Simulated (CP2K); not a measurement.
# InSiH5 (SMILES [SiH3][InH2]): GFN2-xTB

Aim: the energy change on altering one bond length of InSiH5 at GFN2-xTB, from 2 runs. 

Program for the calculation: CP2K 2026.2.

2 further runs of the same task are left out: 2 set aside as unsound or not needed.

## Step 1: The molecule

The species is InSiH5 (7 atoms), meant as a singlet with charge 0. SMILES: `[SiH3][InH2]`. The shape is that of a PBE0-D4/def2-TZVP optimisation.

Bond lengths: Si1–In2 2.575 Å, Si1–H3 1.488 Å, Si1–H4 1.491 Å, Si1–H5 1.491 Å, In2–H6 1.729 Å, In2–H7 1.730 Å. Angles: Si1–In2–H6 122.1°, Si1–In2–H7 119.9°, In2–Si1–H3 113.2°, In2–Si1–H4 110.5°, In2–Si1–H5 110.1°, H6–In2–H7 118.0°, H3–Si1–H4 107.8°, H3–Si1–H5 107.7°, H4–Si1–H5 107.3°.

## Step 2: The energy at GFN2-xTB

File run.inp:

```
&GLOBAL
    PROJECT run
    RUN_TYPE ENERGY
    PRINT_LEVEL MEDIUM
&END GLOBAL

&FORCE_EVAL
    METHOD QUICKSTEP
    &DFT
        CHARGE 0
        MULTIPLICITY 1
        &QS
            METHOD XTB
            EPS_DEFAULT 1.0E-10
            &XTB
                GFN_TYPE TBLITE
                &TBLITE
                    METHOD GFN2
                &END TBLITE
                CHECK_ATOMIC_CHARGES F
            &END XTB
        &END QS
        &POISSON
            PERIODIC NONE
            POISSON_SOLVER ANALYTIC
        &END POISSON
        # self-consistent field
        &SCF
            SCF_GUESS ATOMIC
            EPS_SCF 1.0E-06
            MAX_SCF 150
            ADDED_MOS 4
            &DIAGONALIZATION
                ALGORITHM STANDARD
            &END DIAGONALIZATION
            &MIXING
                METHOD DIRECT_P_MIXING
                ALPHA 0.4
            &END MIXING
        &END SCF
        # extra output
        &PRINT
            &MOMENTS
                PERIODIC F
                REFERENCE COM
                MAX_MOMENT 1
            &END MOMENTS
            &MO ON
                ENERGIES T
                OCCUPATION_NUMBERS T
                NDIGITS 6
                &EACH
                    QS_SCF 0
                &END EACH
                ADD_LAST NUMERIC
            &END MO
            &HIRSHFELD OFF
            &END HIRSHFELD
        &END PRINT
    &END DFT
    # structure
    &SUBSYS
        # box in angstrom
        &CELL
            ABC [angstrom] 14.7 14.1 14
            PERIODIC NONE
        &END CELL
        &COORD
            Si    -0.667100    -0.641500    -0.642100
            In     0.830800     0.837600     0.840500
            H     -2.119900    -0.371100    -0.463600
            H     -0.432000    -2.083300    -0.345900
            H     -0.338000    -0.425500    -2.080000
            H      0.179100     2.062100     1.872000
            H      2.547100     0.621800     0.819100
        &END COORD
        &TOPOLOGY
            &CENTER_COORDINATES
            &END CENTER_COORDINATES
        &END TOPOLOGY
    &END SUBSYS
&END FORCE_EVAL
```

Launch:

```
$ OMP_NUM_THREADS=1 cp2k.psmp run.inp > run.out
```

The program printed:

```text
CP2K| version string:                                       CP2K version 2026.2
[...]
 GLOBAL| Method name                                                        CP2K
[...]
 GLOBAL| Run type                                                         ENERGY
[...]
                             - Atoms:                                          7
[...]
                             - Spherical basis functions:                     23
[...]
 Number of electrons:                                                         12
[...]
  *** SCF run converged in    15 steps ***
[...]
  Fermi energy:                                                -0.26371806618551
[...]
 TB_DIPOLE| Moment [Debye]         -1.64340299      -1.50865092      -1.50696868
 TB_DIPOLE| Derivative [a.u.]       0.00000000       0.00000000       0.00000000
[...]
 ENERGY| Total FORCE_EVAL ( QS ) energy [hartree]             -5.452909472238646
[...]
```

It took 0.22 s on 1 thread of Arm Neoverse V2, shared host.

## Step 3: The distorted shape, same level

File molecule.inp:

```
&GLOBAL
   PROJECT_NAME molecule
   RUN_TYPE ENERGY
   PRINT_LEVEL MEDIUM
&END GLOBAL

&FORCE_EVAL
   METHOD QUICKSTEP
   &DFT
      CHARGE 0
      MULTIPLICITY 1
      &QS
         METHOD XTB
         EPS_DEFAULT 1.0E-10
         &XTB
            GFN_TYPE TBLITE
            &TBLITE
               METHOD GFN2
            &END TBLITE
            CHECK_ATOMIC_CHARGES F
         &END XTB
      &END QS
      &POISSON
         PERIODIC NONE
         POISSON_SOLVER ANALYTIC
      &END POISSON
      &SCF
         SCF_GUESS ATOMIC
         EPS_SCF 1.0E-06
         MAX_SCF 150
         ADDED_MOS 4
         &DIAGONALIZATION
            ALGORITHM STANDARD
         &END DIAGONALIZATION
         &MIXING
            METHOD DIRECT_P_MIXING
            ALPHA 0.4
         &END MIXING
      &END SCF
      &PRINT
         &MOMENTS
            PERIODIC F
            REFERENCE COM
            MAX_MOMENT 1
         &END MOMENTS
         &MO ON
            ENERGIES T
            OCCUPATION_NUMBERS T
            NDIGITS 6
            &EACH
               QS_SCF 0
            &END EACH
            ADD_LAST NUMERIC
         &END MO
         &HIRSHFELD OFF
         &END HIRSHFELD
      &END PRINT
   &END DFT
   &SUBSYS
      &CELL
         ABC [angstrom] 15.1 14.1 14
         PERIODIC NONE
      &END CELL
      &COORD
         Si    -0.231298    -0.722613    -0.695645
         In     1.266602     0.756487     0.786955
         H     -2.119900    -0.371100    -0.463600
         H      0.003802    -2.164413    -0.399445
         H      0.097802    -0.506613    -2.133545
         H      0.614902     1.980987     1.818455
         H      2.982902     0.540687     0.765555
      &END COORD
      &TOPOLOGY
         &CENTER_COORDINATES
         &END CENTER_COORDINATES
      &END TOPOLOGY
   &END SUBSYS
&END FORCE_EVAL
```

Launch:

```
$ OMP_NUM_THREADS=1 cp2k.psmp -i molecule.inp -o molecule.out
```

The program printed:

```text
CP2K| version string:                                       CP2K version 2026.2
[...]
 GLOBAL| Method name                                                        CP2K
[...]
 GLOBAL| Run type                                                         ENERGY
[...]
                             - Atoms:                                          7
[...]
                             - Spherical basis functions:                     23
[...]
 Number of electrons:                                                         12
[...]
  *** SCF run converged in    17 steps ***
[...]
  Fermi energy:                                                -0.27755921931678
[...]
 TB_DIPOLE| Moment [Debye]         -0.60253848      -1.71228955      -1.63739016
 TB_DIPOLE| Derivative [a.u.]       0.00000000       0.00000000       0.00000000
[...]
 ENERGY| Total FORCE_EVAL ( QS ) energy [hartree]             -5.426125057801663
[...]
```

Wall time 0.24 s (1 thread of Arm Neoverse V2, shared host).

## Step 4: What came out

Level: GFN2-xTB.

```
                                                          quantity          value
                                         first shape: total energy    -5.45291 Eh
            first shape: dipole moment (from atomic charges alone)         2.69 D
                                          first shape: HOMO energy      -10.05 eV
                                          first shape: LUMO energy       -6.26 eV
                                        first shape: HOMO–LUMO gap        3.79 eV
                                    first shape: dispersion energy   -8.64 kJ/mol
                                     distorted shape: total energy    -5.42613 Eh
        distorted shape: dipole moment (from atomic charges alone)         2.44 D
                                      distorted shape: HOMO energy      -10.10 eV
                                      distorted shape: LUMO energy       -6.64 eV
                                    distorted shape: HOMO–LUMO gap        3.46 eV
                                distorted shape: dispersion energy  -11.06 kJ/mol
energy change with the Si1–H3 bond stretched from 1.488 to 1.935 Å       0.729 eV
```

With the Si1–H3 bond stretched from 1.488 to 1.935 Å the energy rises by 0.73 eV (16.8 kcal/mol). The first shape isn't relaxed at this level, so the change isn't measured from a minimum. The dipole (first shape) comes from point charges on the atoms alone, without atomic dipoles, so it is partial. The dipole (distorted shape) comes from point charges on the atoms alone, without atomic dipoles, so it is partial.
